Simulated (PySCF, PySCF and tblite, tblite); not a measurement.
**C₅H₃BrO₂: conformers and averaged spectra**

Aim: find the conformers of C₅H₃BrO₂ (`C#CC(=O)OC(=C)Br`), weigh them, and average their properties.

Computed with tblite 0.8.0 (tight binding) and PySCF 2.14.0 (DFT, with response routines of our own); each step states its level. Atoms count from 0 throughout.

## 1. The starting structure

11 atoms, charge 0, multiplicity 1; geometry from: MMFF94s geometry.

Bonds of the start (Å): C0–C1 1.22, C0–H8 1.06, C1–C2 1.43, C2–O3 1.23, C2–O4 1.38, C5–Br7 1.86, C5–C6 1.34, C6–H10 1.08, C6–H9 1.09, O4–C5 1.41.

## 2. GFN2-xTB relaxation, conformer 1

Job settings and geometry (Å):

```
{"job": {"xc": "GFN2-xTB", "basis": "xTB", "kind": "relax"}, "charge": 0, "multiplicity": 1}
C      3.282000     0.180600     0.484400
C      2.130800     0.006000     0.133800
C      0.778100    -0.222100    -0.266700
O      0.504100    -0.444700    -1.449100
O     -0.094600    -0.113200     0.791100
C     -1.422300    -0.372200     0.407000
C     -2.252500     0.642500     0.140300
Br    -1.998400    -2.142700     0.440100
H      4.289200     0.339200     0.783600
H     -3.296800     0.463200    -0.108100
H     -1.914100     1.666200     0.169300
```

On the command line:

```sh
$ OMP_NUM_THREADS=1 python ens_run.py task.json out
```

The driver reads the study from task.json and runs its stages one after another.

Standard output:

```text
step      E/eV     max force
  0    -662.19924    2.683
  1    -662.24946    4.001
  2    -662.34460    2.153
  3    -662.34664    2.125
  4    -662.38120    0.258
  5    -662.38429    0.199
  6    -662.38840    0.299
  7    -662.38978    0.149
  8    -662.39065    0.103
  9    -662.39155    0.125
 10    -662.39236    0.101
 11    -662.39285    0.067
 12    -662.39314    0.053
 13    -662.39341    0.070
 14    -662.39378    0.088
 15    -662.39423    0.077
 16    -662.39463    0.051
 17    -662.39489    0.038
 18    -662.39489    0.038
 19    -662.39497    0.033
 20    -662.39516    0.052
 21    -662.39519    0.103
 22    -662.39531    0.051
 23    -662.39548    0.043
 24    -662.39565    0.071
 25    -662.39582    0.047
 26    -662.39603    0.039
 27    -662.39624    0.050
 28    -662.39641    0.054
 29    -662.39653    0.033
 30    -662.39663    0.031
 31    -662.39676    0.037
 32    -662.39697    0.059
 33    -662.39727    0.061
 34    -662.39753    0.044
 35    -662.39770    0.036
 36    -662.39781    0.038
 37    -662.39791    0.038
 38    -662.39802    0.032
 39    -662.39809    0.024
 40    -662.39815    0.017
 41    -662.39818    0.016
 42    -662.39820    0.013
 43    -662.39822    0.012
 44    -662.39823    0.010
 45    -662.39825    0.014
 46    -662.39827    0.015
 47    -662.39830    0.016
 48    -662.39834    0.020
 49    -662.39840    0.023
 50    -662.39846    0.026
 51    -662.39854    0.027
 52    -662.39863    0.027
 53    -662.39874    0.031
 54    -662.39887    0.037
 55    -662.39902    0.038
 56    -662.39916    0.034
 57    -662.39926    0.027
 58    -662.39936    0.038
 59    -662.39956    0.060
 60    -662.39996    0.086
 61    -662.40061    0.107
 62    -662.40148    0.112
 63    -662.40169    0.363
 64    -662.40336    0.180
 65    -662.40463    0.132
 66    -662.40693    0.431
 67    -662.40922    0.142
 68    -662.41251    0.180
 69    -662.41431    0.622
 70    -662.41758    0.220
 71    -662.41983    0.172
 72    -662.42149    0.519
 73    -662.42397    0.296
 74    -662.42967    0.115
 75    -662.43333    0.454
 76    -662.43558    0.231
 77    -662.43978    0.260
 78    -662.44414    0.332
 79    -662.45206    0.226
 80    -662.45046    1.002
 81    -662.44900    0.429
 82    -662.45615    0.292
 83    -662.45894    0.268
 84    -662.46088    0.241
 85    -662.46403    0.117
 86    -662.46658    0.299
 87    -662.46706    0.359
 88    -662.46870    0.171
 89    -662.46924    0.095
 90    -662.46996    0.091
 91    -662.47036    0.100
 92    -662.47097    0.114
 93    -662.47166    0.069
 94    -662.47222    0.052
 95    -662.47256    0.055
 96    -662.47274    0.034
 97    -662.47278    0.099
 98    -662.47288    0.033
 99    -662.47292    0.019
100    -662.47295    0.019
101    -662.47298    0.023
102    -662.47301    0.026
103    -662.47308    0.026
104    -662.47314    0.025
105    -662.47321    0.022
106    -662.47328    0.027
107    -662.47337    0.028
108    -662.47347    0.024
109    -662.47355    0.027
110    -662.47361    0.026
111    -662.47365    0.025
112    -662.47370    0.023
113    -662.47378    0.029
114    -662.47390    0.032
115    -662.47407    0.039
116    -662.47417    0.068
117    -662.47432    0.018
118    -662.47436    0.013
119    -662.47438    0.011
120    -662.47440    0.008
121    -662.47441    0.008
122    -662.47442    0.009
123    -662.47444    0.012
124    -662.47445    0.006
125    -662.47445    0.006
126    -662.47445    0.004
127    -662.47446    0.002
```

Relaxing gained 0.275 eV and moved the atoms by 0.82 Å on average (rms).

## 3. Shieldings, conformer 1: PBE0/pcSseg-1

Job settings and geometry (Å):

```
{"job": {"xc": "PBE0", "basis": "pcSseg-1", "kind": "nmr", "pop": true}, "charge": 0, "multiplicity": 1}
C      3.282950    -0.123847     0.406768
C      2.126172     0.095627     0.176001
C      0.750864     0.394507    -0.128727
O      0.380142     1.284554    -0.840317
O     -0.041530    -0.493018     0.519072
C     -1.401630    -0.490465     0.445538
C     -2.219409     0.307668    -0.213816
Br    -2.036318    -1.928281     1.523148
H      4.294395    -0.321257     0.613087
H     -3.282030     0.161403    -0.156294
H     -1.848182     1.115779    -0.818850
```

Standard output:

```text
coarse grid: 51008 points
cycle   1  E = -2915.6463785909  dE =  3.475e-01  |g| = 1.164e+00  |ddm| = 3.533e+00
cycle   2  E = -2915.1569874823  dE =  4.894e-01  |g| = 1.875e+00  |ddm| = 2.247e+00
cycle   3  E = -2915.7869543853  dE = -6.300e-01  |g| = 4.990e-01  |ddm| = 1.868e+00
cycle   4  E = -2915.8291593305  dE = -4.220e-02  |g| = 1.664e-01  |ddm| = 4.440e-01
cycle   5  E = -2915.8335885229  dE = -4.429e-03  |g| = 4.033e-02  |ddm| = 1.120e-01
cycle   6  E = -2915.8338192274  dE = -2.307e-04  |g| = 1.445e-02  |ddm| = 3.592e-02
cycle   7  E = -2915.8338638076  dE = -4.458e-05  |g| = 6.536e-03  |ddm| = 1.443e-02
cycle   8  E = -2915.8338734551  dE = -9.647e-06  |g| = 1.502e-03  |ddm| = 4.767e-03
final grid: 107648 points
cycle   9  E = -2915.8338815414  dE =  1.026e-06  |g| = 2.685e-03  |ddm| = 3.634e-03
cycle  10  E = -2915.8338768261  dE =  4.715e-06  |g| = 5.379e-03  |ddm| = 5.509e-03
cycle  11  E = -2915.8338830403  dE = -6.214e-06  |g| = 5.877e-04  |ddm| = 3.672e-03
cycle  12  E = -2915.8338831241  dE = -8.382e-08  |g| = 9.020e-05  |ddm| = 4.928e-04
cycle  13  E = -2915.8338831259  dE = -1.754e-09  |g| = 1.472e-05  |ddm| = 6.838e-05
cycle  14  E = -2915.8338831259  dE = -5.321e-11  |g| = 5.149e-06  |ddm| = 1.608e-05
converged SCF energy = -2915.8338831259

GIAO shielding tensors (ppm)
atom      isotropic    diamagn.    paramagn.     s11        s22        s33       span
  0 C      101.629     256.717    -155.088     27.432     46.138    231.317    203.885
  1 C      108.561     247.660    -139.099      9.112     23.485    293.084    283.972
  2 C       32.752     251.967    -219.215    -73.591     68.373    103.474    177.064
  3 O     -133.790     403.711    -537.501   -437.012   -250.322    285.964    722.975
  4 O       61.640     404.402    -342.762   -120.034    135.752    169.202    289.237
  5 C       30.914     244.749    -213.835    -58.451     63.843     87.350    145.801
  6 C       74.433     254.166    -179.733    -22.520     98.075    147.745    170.266
  7 Br    1842.789    3120.964   -1278.175   1113.960   1459.103   2955.306   1841.346
  8 H       29.245      32.271      -3.025     24.674     25.040     38.021     13.347
  9 H       26.154      28.130      -1.976     23.346     23.726     31.389      8.043
 10 H       24.984      31.286      -6.302     20.643     24.328     29.981      9.338
```

Wall time 22 s (1 thread of Arm Neoverse V1, shared host); peak memory 0.74 GiB.

Key values: HOMO -7.55 eV, LUMO -2.01 eV; dipole 1.33 D.

## 4. Averages: properties at PBE0/pcSseg-1

Job settings and geometry (Å):

```
{"job": {"study": "conf", "smiles": "C#CC(=O)OC(=C)Br", "search": {"seed": 9734, "n_embed": 90, "ff_keep": 18, "window": 3.0, "nmax": 10, "temps": [180, 230, 298.15, 330, 400], "t_ref": 298.15, "order": 0.001}, "level": {"nmr": {"xc": "PBE0", "basis": "pcSseg-1"}}, "kind": "conf"}, "charge": 0, "multiplicity": 1}
C      3.282950    -0.123847     0.406768
C      2.126172     0.095627     0.176001
C      0.750864     0.394507    -0.128727
O      0.380142     1.284554    -0.840317
O     -0.041530    -0.493018     0.519072
C     -1.401630    -0.490465     0.445538
C     -2.219409     0.307668    -0.213816
Br    -2.036318    -1.928281     1.523148
H      4.294395    -0.321257     0.613087
H     -3.282030     0.161403    -0.156294
H     -1.848182     1.115779    -0.818850
```

Standard output:

```text
conformer  sym    E(xTB)   E(DFT)   G(298.15 K)  weight  dipole/D
    1     Cs      0.000    0.000    0.000   1.0000    1.333

mean shielding (ppm) by class
class atoms           180 K      230 K   298.15 K      330 K      400 K
  0 C  0            101.629    101.629    101.629    101.629    101.629
  1 C  1            108.561    108.561    108.561    108.561    108.561
  2 C  2             32.752     32.752     32.752     32.752     32.752
  3 O  3            -133.79    -133.79    -133.79    -133.79    -133.79
  4 O  4              61.64      61.64      61.64      61.64      61.64
  5 C  5             30.914     30.914     30.914     30.914     30.914
  6 C  6             74.433     74.433     74.433     74.433     74.433
  7 Br 7           1842.789   1842.789   1842.789   1842.789   1842.789
  8 H  8             29.245     29.245     29.245     29.245     29.245
  9 H  9             26.154     26.154     26.154     26.154     26.154
 10 H  10            24.984     24.984     24.984     24.984     24.984
```

The search (ETKDG and KDG, MMFF94s, GFN2-xTB) embedded 90 structures, kept 1 distinct ones after the force field and 1 after xTB; 1 was carried on (window 3.0 kcal/mol at the search's own energies). Energies: PBE0/pcSseg-1 with D3(BJ).

Conformer by conformer (298 K):

```tsv
no.	group	mirror pair	ΔE xTB	ΔE DFT	ΔG	weight (%)	μ (D)	O3–C2–O4–C5 (°)	C2–O4–C5–Br7 (°)	A, B, C (GHz)
1	Cs	no	0.00	0.00	0.00	100.0	1.33	0	180	3.02, 0.70, 0.57
```

Energies in kcal/mol. ΔG holds xTB vibrations and rotation, symmetry numbers and mirror pairs.

Shifts against references run at the same level (17O H2O 336.1, 13C TMS 186.9, 79Br HBr 2622, 1H TMS 31.72 ppm of shielding), by class of atoms, at 298 K:

```tsv
atoms	environment	average
C5	alkene carbon bearing oxygen	156.0
C2	ester carbonyl carbon	154.2
C6	β carbon of an enol-ether or enamine type C=C	112.5
C0	terminal alkyne carbon	85.3
C1	alkyne carbon	78.4
H10	hydrogen on a β carbon of an enol-ether or enamine type C=C	6.73
H9	hydrogen on a β carbon of an enol-ether or enamine type C=C	5.56
H8	hydrogen on a terminal alkyne carbon	2.47
O3	ester carbonyl oxygen	469.9
O4	ester alkoxy oxygen	274.4
Br7	bromine bonded to C	779
```

Effective distances for nuclear Overhauser effects, ⟨r⁻⁶⟩^(−1/6) over all pairs of two classes (Å): H9···H10 1.85.

## 5. Results

| quantity | value |
| --- | --- |
| conformers | 1; the first in weight is no. 1 (Cs), 100 % at 298 K |
| root-mean-square dipole | 1.33 D |
| averaged 13C shifts (PBE0/pcSseg-1) | 156.0, 154.2, 112.5, 85.3, 78.4 ppm |
| averaged 1H shifts (PBE0/pcSseg-1) | 6.73, 5.56, 2.47 ppm |

In words: The search found one conformer in the window, so the averages are its own values. Spin-orbit coupling is left out, which matters at and beside the heavy atoms.
